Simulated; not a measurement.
**ZrH2 (fluorite): exact exchange against the cheap answer**

How far do hybrid functionals move ZrH2 (fluorite) from its cheap description, and at what price? The cell was built by placing the elements on the sites of a structure type; the runs don't test whether it is the stable form.

Computed with an electronic-structure code (DFT at several levels, plane waves, PAW, unless a step's input says otherwise).

2 further runs of the same task are left out: 2 set aside as unsound or not needed.

### 1 The starting structure

The structure is cubic, space group Fm-3m (No. 225). Conventional cell: a = 4.809 Å, b = 4.809 Å, c = 4.809 Å, α = 90.00°, β = 90.00°, γ = 90.00°. Around Zr (site symmetry m-3m) lie 8 H at 2.08 Å. Around H (site symmetry -43m) lie 4 Zr at 2.08 Å.

As a file:

```cif
data_structure
_symmetry_space_group_name_H-M 'P 1'
_symmetry_Int_Tables_number 1
_cell_length_a 3.4004
_cell_length_b 3.4004
_cell_length_c 3.4004
_cell_angle_alpha 60.000
_cell_angle_beta 60.000
_cell_angle_gamma 60.000
_cell_volume 27.80
loop_
_atom_site_label
_atom_site_type_symbol
_atom_site_fract_x
_atom_site_fract_y
_atom_site_fract_z
_atom_site_occupancy
Zr1 Zr 0.00000 0.00000 0.00000 1
H1 H 0.25000 0.25000 0.25000 1
H2 H 0.75000 0.75000 0.75000 1
```

An earlier run at PBE left this cell at 9.267 Å³/atom and -0.07 GPa (8×8×8 mesh), no gap.

All runs below keep this geometry.

Levels to run, all on a 6×6×6 mesh: PBE; HSE06 form (fraction 0.5); HSE06 form (screening 0.3 Å⁻¹); PBE0 form (fraction 0.5). Hardware: 4 threads of Intel Xeon Platinum 8488C (Sapphire Rapids), shared host.

### 2 PBE

input.yaml reads:

```yaml
crystal:
  lattice:
    - [0.0, 2.4044520248, 2.4044520248]
    - [2.4044520248, 0.0, 2.4044520248]
    - [2.4044520248, 2.4044520248, 0.0]
  atoms:
    - { symbol: Zr, position: [0.0, 0.0, 0.0] }
    - { symbol: H, position: [0.25, 0.25, 0.25] }
    - { symbol: H, position: [0.75, 0.75, 0.75] }
basis:
  ecutwfc: 420
  ecutrho_ratio: 4
kpoints:
  mp_grid: { grid: [6, 6, 6] }
hamiltonian:
  xc: pbe
scf:
  occupations: { method: gaussian, width: 0.05 }
output:
  forces: true
  stress: true
  eigenvalues: true
  populations: true
  write_density: true
  write_potential: true
  elf: true
  volumetric_format: npy
```

Started as:

```bash
$ dft run input.yaml --threads 4 --pin off --max-ram 6144MiB --backend cpu --events-out ev --progress --plain --runs-dir out
```

Standard output:

```text
Warning: RAYON_NUM_THREADS=4 ignored (pool sized by the plan → 4); use --threads N
Engine: dft, x86_64-unknown-linux-gnu
Pseudopotentials: kind: paw
Pseudopotential: Zr, paw, valence charge 12, recommended cutoff 420 eV (normal), Zr.paw
Pseudopotential: H, paw, valence charge 1, recommended cutoff 420 eV (normal), H.paw
Functional definition: PBE
  parameter kappa = 0.804
  parameter beta = 0.06672455060314922
  exchange = pbe_x(kappa = kappa, mu = beta*pi^2/3)
  correlation = pbe_c(beta = beta)
Crystal: 3 atoms, lattice volume = 27.802 Å³
Basis set: ecut = 420 eV, 537 PW (Γ), exchange–correlation on 48×48×48 points (8 copies of the dense FFT grid, shifted against one another)
Bands: 11, of which v1, the nominal top of the filled ones, is band 7 counted from 1 (6 counted from 0)
Symmetry: 48 space group operations
Space group: Fm-3m (ITA 225), of the structure as read, at distance tolerance 3.0e-5 Å
k-points: 16 of 216
Non-local potential: Zr, projectors of the file, l = 0: 3, l = 1: 2, l = 2: 2, l = 3: 2
Non-local potential: H, projectors of the file, l = 0: 2, l = 1: 1
PAW form: soft (Blöchl's): semilocal exchange-correlation on the pseudo side does not see the compensation charge
PAW one-centre angular grid: Zr, 590 points (default); XC on 64 Gauss nodes
PAW one-centre angular grid: H, 110 points (default); XC on 64 Gauss nodes
Initial density: superposition of atomic densities (neutral atoms: chi_scale 0, normalization atom), corrected by the library's trained network
Initial wavefunctions: pseudopotential atomic-orbital guess
Functional: x = pbe(κ = 0.804, μ = 0.2195149727645171), c = pbe(β = 0.06672455060314922)
SCF iter   1: F=—  HF=-4217.285545 eV  |F-HF|=—  |Δ(HF+E_count)|=         —  Δρ=2.38e-3  dr2=1.57e-3  ethr=1.77e-3  ⟨swp⟩=5.0  Hψ=922  notcnv=0
preconditioner: auto → none  [metal: Δε(μ)=0.016 eV  Ē_g=7.744 eV  σ=0.050 eV  W_gap=0.18  n_scr=8 (ndim 8)  ℏωp=17.3 eV  f_vac=0.000  D(μ)=3.26/eV (n_scr^D=58)  sad-step TF]
SCF iter   2: F=—  HF=-4217.285646 eV  |F-HF|=—  |Δ(HF+E_count)|=   1.00e-4  Δρ=1.50e-3  dr2=7.12e-4  ethr=1.12e-5  ⟨swp⟩=2.2  Hψ=355  notcnv=0
SCF iter   3: F=—  HF=-4217.285749 eV  |F-HF|=—  |Δ(HF+E_count)|=   1.03e-4  Δρ=2.81e-4  dr2=1.49e-5  ethr=5.09e-6  ⟨swp⟩=2.0  Hψ=200  notcnv=0
SCF iter   4: F=—  HF=-4217.285758 eV  |F-HF|=—  |Δ(HF+E_count)|=   8.50e-6  Δρ=7.54e-5  dr2=1.32e-6  ethr=1.06e-7  ⟨swp⟩=2.1  Hψ=286  notcnv=0
iter 5 did not close the SCF: its close was put off for the readings that it lacked (scf_convergence_deferred on its scf_iter line)
SCF iter   5: F=-4217.285759 eV  HF=-4217.285759 eV  |F-HF|=3.27e-7  |Δ(HF+E_count)|=   9.02e-7  Δρ=2.97e-5  dr2=5.42e-8  ethr=9.42e-9  ⟨swp⟩=2.4  Hψ=269  notcnv=0
SCF iter   6: F=-4217.285759 eV  HF=-4217.285759 eV  |F-HF|=2.94e-9  |Δ(HF+E_count)|=   3.34e-7  Δρ=2.76e-6  dr2=4.96e-10  ethr=3.87e-10  ⟨swp⟩=5.4  Hψ=942  notcnv=0
SCF 1 converged in 6 iterations: F = -4217.285759 eV  dr2 = 4.96e-10
SCF converged after 6 iterations
Free energy (F): -4217.285759 eV
Harris-Foulkes:  -4217.285759 eV  (|F-HF|=2.94e-9)
Internal energy: -4217.281719 eV  (E = F + TS)
E sigma→0 (E₀):  -4217.283739 eV
Entropy (-TS):   -0.004040 eV (-1.347 meV/atom)
Fermi energy:    12.787984 eV
--- Per-component energies (eV) ---
  E_band       = -109.934541
  E_kinetic    = 362.640799
  E_local      = -668.489485  (includes V_loc(G=0)·N_el)
  E_nonlocal   = 81.872211
  E_hartree    = 205.892978
  E_xc         = -181.268964
  E_vxc        = -216.426507  (∫ρ·V_xc dr)
  E_paw        = -2954.831478  (= ΣΔE_a)
  E_vpaw       = -81.314646  (= ΣTr[D̂ρ^β])
  E_aug_tail   = -0.002671  (compensation charges beyond the density's cutoff)
  E_ewald      = -1063.095108
  E_smearing   = -0.004040  (= −TS)
  E_closure    = -0.000000  (closes the sum)
  Σ components = -4217.285759   (vs F -4217.285759, Δ=0.00e0)
--- Forces (eV/Å), atoms counted from 1 ---
  atom   1  Zr    -0.00000000     0.00000000    -0.00000000
  atom   2  H      0.00000000    -0.00000000     0.00000000
  atom   3  H      0.00000000     0.00000000     0.00000000
  max |Σ_I F_I| component: 2.53e-19 eV/Å
--- Stress (GPa, compression-positive) ---
       -0.146177      -0.000000      -0.000000
       -0.000000      -0.146177      -0.000000
       -0.000000       0.000000      -0.146177
  P = ⅓ Tr σ = -0.1462 GPa (-1.462 kbar)
--- Band table (eV; the first three rows and the last of 16) ---
  k-point 0: bands = ["-36.4950", "-14.2478", "-14.2478", "-14.2478", "3.1509", "11.3680", "12.4873", "12.4873", "12.4873", "15.0438", "15.0438"]
  k-point 1: bands = ["-36.4759", "-14.4198", "-14.2683", "-14.2683", "3.7972", "9.2187", "12.7788", "12.7788", "14.8271", "14.8271", "15.4190"]
  k-point 2: bands = ["-36.4375", "-14.7479", "-14.3089", "-14.3089", "5.0131", "8.0545", "12.7972", "12.7972", "15.4729", "15.4729", "17.4656"]
  k-point 15: bands = ["-36.3929", "-14.7876", "-14.5739", "-14.4690", "6.6437", "7.6105", "10.1852", "14.5572", "16.6467", "17.3454", "18.7366"]
--- Löwdin populations: 3 sites ---
  site symbol       q [e]
     0     Zr     11.6079
     1      H      1.1648
     2      H      1.1648
  spilling = 0.004457 (of n_electrons = 14.000000)
```

It took 0.29 s on 4 threads of Intel Xeon Platinum 8488C (Sapphire Rapids), shared host; peak memory 0.43 GiB.

This gives: volume 9.267 Å³/atom, pressure -0.15 GPa, no gap.

The maps below are laid out on this run's own conventional cell (a, b, c = 4.809, 4.809, 4.809 Å).

Density in a lattice plane of the grid's cell (edges 4.81 and 4.81 Å, at 0.250 of the third edge), which holds H.

Values in e/Å³, 12 rows by 12 columns:
```
0.22 0.21 0.23 0.25 0.23 0.21 0.22 0.21 0.23 0.25 0.23 0.21
0.17 0.23 0.44 0.71 0.44 0.23 0.17 0.23 0.44 0.71 0.45 0.23
0.17 0.25 0.71 1.56 0.71 0.25 0.17 0.25 0.71 1.56 0.71 0.25
0.17 0.23 0.45 0.71 0.44 0.23 0.17 0.23 0.44 0.71 0.44 0.23
0.22 0.21 0.23 0.25 0.23 0.21 0.22 0.21 0.23 0.25 0.23 0.21
0.27 0.22 0.17 0.17 0.17 0.22 0.27 0.22 0.17 0.17 0.17 0.22
0.22 0.21 0.23 0.25 0.23 0.21 0.22 0.21 0.23 0.25 0.23 0.21
0.17 0.23 0.44 0.71 0.45 0.23 0.17 0.23 0.44 0.71 0.44 0.23
0.17 0.25 0.71 1.56 0.71 0.25 0.17 0.25 0.71 1.56 0.71 0.25
0.17 0.23 0.44 0.71 0.44 0.23 0.17 0.23 0.45 0.71 0.44 0.23
0.22 0.21 0.23 0.25 0.23 0.21 0.22 0.21 0.23 0.25 0.23 0.21
0.27 0.22 0.17 0.17 0.17 0.22 0.27 0.22 0.17 0.17 0.17 0.22
```
Columns run along the first of these edges and rows up along the second, over one cell in 12 and 12 even steps from the bottom left corner. Atoms in the plane (fractional): H at (0.25, 0.25), H at (0.75, 0.75), H at (0.25, 0.75), H at (0.75, 0.25).

ELF in the same plane.

Ten even steps from '0' (0.13) to '9' (1.00):
```
000001210000000001210000
000135553100000135553100
001478987410001478987410
013699999631013699999631
014799999741014799999741
013699999631013699999631
001478987410001478987410
000135553100000135553100
000001210000000001210000
000000000000000000000000
000001210000000001210000
000135553100000135553100
001478987410001478987410
013699999631013699999631
014799999741014799999741
013699999631013699999631
001478987410001478987410
000135553100000135553100
000001210000000001210000
000000000000000000000000
```
Columns run along the first of these edges and rows up along the second, over one cell in 24 and 20 even steps from the bottom left corner. Atoms in the plane (fractional): H at (0.25, 0.25), H at (0.75, 0.75), H at (0.25, 0.75), H at (0.75, 0.25).

Both are smooth fields of the valence electrons: close to the nuclei they are not physical.

The highest ELF values outside the cores: 1.00 at H.

ELF in the plane through atom 1 (Zr) and two of its nearest H neighbours, 7.2 Å on a side, that atom in the middle and its first bond to the right.

Ten even steps from '0' (0.00) to '9' (1.00):
```
9985323333336999722675675
4311112233222466421477741
1356521245532223321111112
4777862279985323333223799
5731573289997433443346999
5765762279985323333335899
2577521134311111233222356
1111133211356641135642223
2235899613776773169996323
3358999724740474279998533
3236999613776773169985322
3222465311466531123311111
6532223321111134311257752
9985333333235899722675675
9996433443347999823751375
9973223333235899722687774
2111111233222355421256531
1477741246642223322111134
5765762279996333333235899
```
Atoms in the plane (Å from the middle): H (2.1, 0.0), H (3.5, 2.0), H (-0.7, 2.0), Zr (2.8, -2.0), H (0.7, -2.0), H (-3.5, -2.0), Zr (0.0, 0.0), H (-2.1, 0.0), Zr (-2.8, 2.0).

[end of part 1 of 4]
